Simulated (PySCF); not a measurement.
# C3H9BO: the cost of one run

The runs use PySCF 2.14.0, with density-fitted response routines of our own; the level of theory stands in each step. All values are computed, except where a source is named. Atoms count from 0, in the outputs and in this text.

## (1) The molecule as given

14 atoms, charge 0, multiplicity 1; geometry from: GFN2-xTB. The atoms were then displaced at random by about 0.01 Å, so the start is not that level's minimum.

Bonds of the start (Å): B0–O1 1.34, O1–C2 1.43, C2–C3 1.52, C2–C4 1.52, B0–H5 1.20, B0–H6 1.15, C2–H7 1.12, C3–H8 1.08, C3–H9 1.11, C3–H10 1.11, C4–H11 1.09, C4–H12 1.08, C4–H13 1.10.

## (2) Relaxing the molecule at PBE0-D3(BJ)/def2-SVP

Job settings and geometry (Å):

```
{"job": {"xc": "PBE0", "basis": "def2-SVP", "d3": "d3bj", "grid": 1, "shake": 0.01, "kind": "geom"}, "charge": 0, "multiplicity": 1}
B      2.152540    -0.618330    -0.408730
O      0.888000    -0.737930     0.015020
C     -0.137140     0.252390    -0.073560
C     -0.549210     0.593700     1.347140
C     -1.266360    -0.297960    -0.924840
H      2.515190     0.408820    -0.922560
H      2.840720    -1.524100    -0.261890
H      0.307100     1.164710    -0.546750
H      0.240380     1.008170     1.947470
H     -1.391240     1.316950     1.328450
H     -0.944020    -0.313470     1.853590
H     -1.647850    -1.201030    -0.459700
H     -0.936820    -0.512610    -1.925430
H     -2.078460     0.445610    -0.975980
```

Run with:

```bash
> OMP_NUM_THREADS=1 python probes_run.py task.json out
```

One launch serves the whole session: the jobs run in the order shown.

Q: Estimate the wall time and peak memory of this first job on 1 thread of Arm Neoverse V1, shared host.

About 41 s, with a peak of 0.48 GiB.
